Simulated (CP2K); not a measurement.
**PM3 run of SnHCl3 (SMILES [Cl][SnH]([Cl])[Cl])**

Aim: the energy difference between two shapes of SnHCl3 at PM3, from 2 runs. Input form: an ASE script.

The calculation is run with CP2K 2026.2.

3 further runs of the same task are left out: 2 that didn't finish, 1 set aside as unsound or not needed.

### 1 Starting point

SnHCl3 has 5 atoms, charge 0, and is taken as a singlet. As SMILES, `[Cl][SnH]([Cl])[Cl]`. Geometry: a GFN2-xTB relaxation, a rough one for these elements and not checked as a minimum.

Bond lengths: Cl1–Sn2 2.302 Å, Sn2–Cl3 2.303 Å, Sn2–Cl4 2.303 Å, Sn2–H5 1.742 Å. Angles: Cl1–Sn2–Cl3 106.6°, Cl1–Sn2–Cl4 106.6°, Cl3–Sn2–Cl4 106.6°, Cl1–Sn2–H5 112.2°, Cl3–Sn2–H5 112.2°, Cl4–Sn2–H5 112.2°.

### 2 Energy and forces at PM3

Contents of molecule.xyz:

```xyz
5

Cl     0.321820    -0.941080     2.010540
Sn     0.149460    -0.009450    -0.087870
Cl    -0.551250     2.164240     0.211150
Cl    -1.565770    -1.111570    -1.159050
H      1.645740    -0.102140    -0.974770
```

Contents of run.py:

```python
import numpy as np
from ase.io import read
from ase.calculators.cp2k import CP2K

atoms = read("molecule.xyz")
atoms.set_cell([13.2, 13.3, 13.2])
atoms.center()
cp2k_input = """
&FORCE_EVAL
  METHOD QS
  &DFT
    &QS
      METHOD PM3
      EPS_DEFAULT 1.0E-10
      &SE
        &COULOMB
          CUTOFF [angstrom] 50
          RC_RANGE [angstrom] 0
        &END COULOMB
        &EXCHANGE
          CUTOFF [angstrom] 50
          RC_RANGE [angstrom] 0
        &END EXCHANGE
      &END SE
    &END QS
    &POISSON
      PERIODIC NONE
      POISSON_SOLVER ANALYTIC
    &END POISSON
    &SCF
      SCF_GUESS ATOMIC
      EPS_SCF 1.0E-06
      MAX_SCF 40
      &OT
        MINIMIZER CG
        PRECONDITIONER FULL_ALL
      &END OT
      &OUTER_SCF
        EPS_SCF 1.0E-06
        MAX_SCF 8
      &END OUTER_SCF
    &END SCF
    &PRINT
      &MOMENTS
        PERIODIC F
        REFERENCE COM
        MAX_MOMENT 1
      &END MOMENTS
      &MO_CUBES
        NLUMO 1
        NHOMO -1
        WRITE_CUBE F
      &END MO_CUBES
      &HIRSHFELD OFF
      &END HIRSHFELD
    &END PRINT
  &END DFT
  &SUBSYS
  &END SUBSYS
&END FORCE_EVAL
"""
cp2k = CP2K(command="cp2k.psmp -s", label="molecule", inp=cp2k_input, basis_set=None, basis_set_file=None, potential_file=None, pseudo_potential=None, xc=None, cutoff=None, max_scf=None, charge=None, uks=False,
            force_eval_method=None, print_level="LOW", poisson_solver=None, stress_tensor=False)
atoms.calc = cp2k
e = atoms.get_potential_energy()
f = atoms.get_forces()
print(f"energy = {e:.6f} eV")
print("forces (eV/angstrom):")
for s, v in zip(atoms.get_chemical_symbols(), f):
    print(f"{s:2s} {v[0]:10.5f} {v[1]:10.5f} {v[2]:10.5f}")
```

Command:

```
$ OMP_NUM_THREADS=1 python run.py
```

Log:

```text
energy = -1049.488708 eV
forces (eV/angstrom):
Cl    0.07941   -0.27079    0.58900
Sn    1.35786   -0.07901   -0.81205
Cl   -0.16988    0.61742    0.06832
Cl   -0.46143   -0.31752   -0.32376
H    -0.80596    0.04991    0.47849
```

molecule.out:

```text
CP2K| version string:                                       CP2K version 2026.2
 CP2K| Input file name                                              molecule.inp

 GLOBAL| Basis set file name                                           BASIS_SET
 GLOBAL| Potential file name                                           POTENTIAL
 GLOBAL| Coordinate file name                                      __STD_INPUT__
 GLOBAL| Method name                                                        CP2K
 GLOBAL| Project name                                                   molecule
 GLOBAL| Run type                                                   ENERGY_FORCE
 GLOBAL| FFT library                                                       FFTW3
 GLOBAL| Diagonalization library                                       ScaLAPACK
 GLOBAL| Global print level                                                  LOW
 GLOBAL| Total number of message passing processes                             1
 GLOBAL| Number of threads for this process                                    1
 GLOBAL| CPU model name                          AMD EPYC 7R43 64-Core Processor

 GENERATE|  Preliminary Number of Bonds generated:                             0
 GENERATE|  Achieved consistency in connectivity generation.

 *** WARNING in qs_kind_types.F:2264 :: Information provided in the input ***
 *** file regarding BASIS for KIND <Cl> will be ignored!                  ***

 *** WARNING in qs_kind_types.F:2264 :: Information provided in the input ***
 *** file regarding BASIS for KIND <Sn> will be ignored!                  ***

 *** WARNING in qs_kind_types.F:2264 :: Information provided in the input ***
 *** file regarding BASIS for KIND <H> will be ignored!                   ***

                                   2008 - 2015

[... 62 lines left out ...]
  Step     Update method      Time    Convergence         Total energy    Change
[... 14 lines left out ...]
  Total energy [eV]:                                        -1049.48859459844607
[... 2 lines left out ...]
  Heat of formation [kcal/mol]:                               -64.13208718534008
[... 1 line left out ...]
  outer SCF iter =    1 RMS gradient =   0.19E-03 energy =        -38.5679978692
[... 10 lines left out ...]
  Step     Update method      Time    Convergence         Total energy    Change
[... 7 lines left out ...]
  *** SCF run converged in     7 steps ***
[... 6 lines left out ...]
  Total energy [eV]:                                        -1049.48870793729679
[... 2 lines left out ...]
  Heat of formation [kcal/mol]:                               -64.13470084153107
[... 1 line left out ...]
  outer SCF iter =    2 RMS gradient =   0.55E-06 energy =        -38.5680020344
  outer SCF loop converged in   2 iterations or   92 steps

 SE_DIPOLE| Dipole type                                             non-periodic
 SE_DIPOLE| Moment [a.u.]          -0.92341782       0.05786316       0.54462208
 SE_DIPOLE| Moment [Debye]         -2.34709376       0.14707347       1.38429112
 SE_DIPOLE| Derivative [a.u.]       0.00000000       0.00000000       0.00000000

 *** WARNING in qs_scf_post_se.F:140 :: Printing of MO cube files not ***
 *** implemented for Semi-Empirical method.                           ***

 ENERGY| Total FORCE_EVAL ( QS ) energy [hartree]            -38.568002034370316

 -------------------------------------------------------------------------------
 -                                                                             -
 -                                T I M I N G                                  -
 -                                                                             -
 -------------------------------------------------------------------------------
 SUBROUTINE                       CALLS  ASD         SELF TIME        TOTAL TIME
                                MAXIMUM       AVERAGE  MAXIMUM  AVERAGE  MAXIMUM
 CP2K                                 1  1.0    0.031    0.031    0.637    0.637
 qs_forces                            1  2.0    0.000    0.000    0.593    0.593
 qs_energies                          1  3.0    0.000    0.000    0.591    0.591
 scf_env_do_scf                       1  4.0    0.000    0.000    0.588    0.588
 scf_env_do_scf_inner_loop           92  5.0    0.003    0.003    0.576    0.576
 qs_scf_new_mos                      92  6.0    0.000    0.000    0.530    0.530
 qs_scf_loop_do_ot                   92  7.0    0.000    0.000    0.530    0.530
 ot_scf_mini                         92  8.0    0.000    0.000    0.495    0.495
 dbcsr_multiply_generic            1290 11.0    0.026    0.026    0.468    0.468
 ot_mini                             92  9.0    0.000    0.000    0.267    0.267
 qs_ot_get_derivative                47 10.0    0.000    0.000    0.223    0.223
 make_m2s                          2580 12.0    0.014    0.014    0.216    0.216
 qs_ot_get_p                         94  9.0    0.000    0.000    0.159    0.159
 qs_ot_get_derivative_diag           39 11.0    0.001    0.001    0.148    0.148
 make_images                       2580 13.0    0.037    0.037    0.127    0.127
 -------------------------------------------------------------------------------

 -------------------------------------------------------------------------------
```

Wall time 2.2 s (1 thread of AMD EPYC 7R43 (Zen 3), shared host); peak memory 0.18 GiB.

### 3 The distorted shape, same level

Contents of molecule.xyz:

```xyz
5

Cl     0.400013    -0.863080     1.931780
Sn     0.203375    -0.026675     0.052226
Cl    -0.590127     2.087249     0.238276
Cl    -1.474281    -1.123204    -1.084629
H      1.691538    -0.083309    -0.995470
```

Contents of run.py:

```python
import numpy as np
from ase.io import read
from ase.calculators.cp2k import CP2K

atoms = read("molecule.xyz")
atoms.set_cell([13.2, 13.2, 13.0])
atoms.center()
template = """
&FORCE_EVAL
  METHOD QUICKSTEP
  &DFT
    CHARGE 0
    MULTIPLICITY 1
    ! Quickstep
    &QS
      METHOD PM3
      EPS_DEFAULT 1.0E-10
      &SE
        &COULOMB
          CUTOFF [angstrom] 50
          RC_RANGE [angstrom] 0
        &END COULOMB
        &EXCHANGE
          CUTOFF [angstrom] 50
          RC_RANGE [angstrom] 0
        &END EXCHANGE
      &END SE
    &END QS
    ! isolated system
    &POISSON
      PERIODIC NONE
      POISSON_SOLVER ANALYTIC
    &END POISSON
    ! self-consistent field
    &SCF
      SCF_GUESS ATOMIC
      EPS_SCF 1.0E-06
      MAX_SCF 40
      &OT ON
        MINIMIZER CG
        PRECONDITIONER FULL_ALL
      &END OT
      &OUTER_SCF
        EPS_SCF 1.0E-06
        MAX_SCF 8
      &END OUTER_SCF
    &END SCF
    &PRINT
      &MOMENTS
        PERIODIC F
        REFERENCE COM
        MAX_MOMENT 1
      &END MOMENTS
      &MO_CUBES
        NLUMO 1
        NHOMO -1
        WRITE_CUBE F
      &END MO_CUBES
      &HIRSHFELD OFF
      &END HIRSHFELD
    &END PRINT
  &END DFT
  &SUBSYS
  &END SUBSYS
&END FORCE_EVAL
"""
cp2k = CP2K(command="cp2k.psmp -s", label="run", inp=template, basis_set=None, basis_set_file=None, potential_file=None, pseudo_potential=None, xc=None, cutoff=None, max_scf=None, charge=None, uks=False,
            force_eval_method=None, print_level="LOW", poisson_solver=None, stress_tensor=False)
atoms.calc = cp2k
print("E / eV:", round(atoms.get_potential_energy(), 6))
forces = atoms.get_forces()
print(np.array2string(forces, precision=5, suppress_small=True))
print("largest force / (eV/A): %.4f" % np.linalg.norm(forces, axis=1).max())
```

Command:

```
$ OMP_NUM_THREADS=1 python run.py
```

Log:

```text
E / eV: -1048.845703
[[ 0.42876 -1.58489  3.5532 ]
 [ 1.90342  0.87524 -4.53289]
 [-0.29952  1.00404  0.11133]
 [-0.48889 -0.37217 -0.32242]
 [-1.54378  0.07777  1.19079]]
largest force / (eV/A): 4.9936
```

run.out:

```text
CP2K| version string:                                       CP2K version 2026.2
 CP2K| Input file name                                                   run.inp

 GLOBAL| Basis set file name                                           BASIS_SET
 GLOBAL| Potential file name                                           POTENTIAL
 GLOBAL| Coordinate file name                                      __STD_INPUT__
 GLOBAL| Method name                                                        CP2K
 GLOBAL| Project name                                                        run
 GLOBAL| Run type                                                   ENERGY_FORCE
 GLOBAL| FFT library                                                       FFTW3
 GLOBAL| Diagonalization library                                       ScaLAPACK
 GLOBAL| Global print level                                                  LOW
 GLOBAL| Total number of message passing processes                             1
 GLOBAL| Number of threads for this process                                    1
 GLOBAL| CPU model name                          AMD EPYC 7R43 64-Core Processor

 GENERATE|  Preliminary Number of Bonds generated:                             0
 GENERATE|  Achieved consistency in connectivity generation.

 *** WARNING in qs_kind_types.F:2264 :: Information provided in the input ***
 *** file regarding BASIS for KIND <Cl> will be ignored!                  ***

 *** WARNING in qs_kind_types.F:2264 :: Information provided in the input ***
 *** file regarding BASIS for KIND <Sn> will be ignored!                  ***

 *** WARNING in qs_kind_types.F:2264 :: Information provided in the input ***
 *** file regarding BASIS for KIND <H> will be ignored!                   ***

                                   2008 - 2015

[... 62 lines left out ...]
  Step     Update method      Time    Convergence         Total energy    Change
[... 14 lines left out ...]
  Total energy [eV]:                                        -1048.82116176050567
[... 2 lines left out ...]
  Heat of formation [kcal/mol]:                               -48.74071908198042
[... 1 line left out ...]
  outer SCF iter =    1 RMS gradient =   0.28E-02 energy =        -38.5434701627
[... 10 lines left out ...]
  Step     Update method      Time    Convergence         Total energy    Change
[... 7 lines left out ...]
  *** SCF run converged in     9 steps ***
[... 6 lines left out ...]
  Total energy [eV]:                                        -1048.84570339621837
[... 2 lines left out ...]
  Heat of formation [kcal/mol]:                               -49.30666269104596
[... 1 line left out ...]
  outer SCF iter =    2 RMS gradient =   0.41E-06 energy =        -38.5443720512
  outer SCF loop converged in   2 iterations or   96 steps

 SE_DIPOLE| Dipole type                                             non-periodic
 SE_DIPOLE| Moment [a.u.]          -1.09785624       0.10173374       0.25834619
 SE_DIPOLE| Moment [Debye]         -2.79047196       0.25858136       0.65665045
 SE_DIPOLE| Derivative [a.u.]       0.00000000       0.00000000       0.00000000

 *** WARNING in qs_scf_post_se.F:140 :: Printing of MO cube files not ***
 *** implemented for Semi-Empirical method.                           ***

 ENERGY| Total FORCE_EVAL ( QS ) energy [hartree]            -38.544372051249951

 -------------------------------------------------------------------------------
 -                                                                             -
 -                                T I M I N G                                  -
 -                                                                             -
 -------------------------------------------------------------------------------
 SUBROUTINE                       CALLS  ASD         SELF TIME        TOTAL TIME
                                MAXIMUM       AVERAGE  MAXIMUM  AVERAGE  MAXIMUM
 CP2K                                 1  1.0    0.047    0.047    0.716    0.716
 qs_forces                            1  2.0    0.000    0.000    0.656    0.656
 qs_energies                          1  3.0    0.000    0.000    0.654    0.654
 scf_env_do_scf                       1  4.0    0.000    0.000    0.651    0.651
 scf_env_do_scf_inner_loop           96  5.0    0.003    0.003    0.639    0.639
 qs_scf_new_mos                      96  6.0    0.000    0.000    0.586    0.586
 qs_scf_loop_do_ot                   96  7.0    0.000    0.000    0.586    0.586
 ot_scf_mini                         96  8.0    0.001    0.001    0.546    0.546
 dbcsr_multiply_generic            1339 11.0    0.028    0.028    0.515    0.515
 ot_mini                             96  9.0    0.000    0.000    0.295    0.295
 qs_ot_get_derivative                49 10.0    0.000    0.000    0.246    0.246
 make_m2s                          2678 12.0    0.016    0.016    0.236    0.236
 qs_ot_get_p                         98  9.0    0.000    0.000    0.176    0.176
 qs_ot_get_derivative_diag           39 11.0    0.001    0.001    0.158    0.158
 make_images                       2678 13.0    0.040    0.040    0.138    0.138
 -------------------------------------------------------------------------------

 -------------------------------------------------------------------------------
```

Run time: 2.3 s. Hardware: 1 thread of AMD EPYC 7R43 (Zen 3), shared host; peak memory 0.18 GiB.

### 4 What came out

Level: PM3.

| quantity | value |
| --- | --- |
| first shape: total energy | -38.56800 Eh |
| first shape: dipole moment | 2.73 D |
| first shape: heat of formation | -64.1 kcal/mol |
| distorted shape: total energy | -38.54437 Eh |
| distorted shape: dipole moment | 2.88 D |
| distorted shape: heat of formation | -49.3 kcal/mol |
| energy change with the atoms displaced | 0.643 eV |

**Reading.** With the atoms displaced the energy rises by 0.64 eV (62.0 kJ/mol). The first shape isn't relaxed at this level, so the change isn't measured from a minimum.
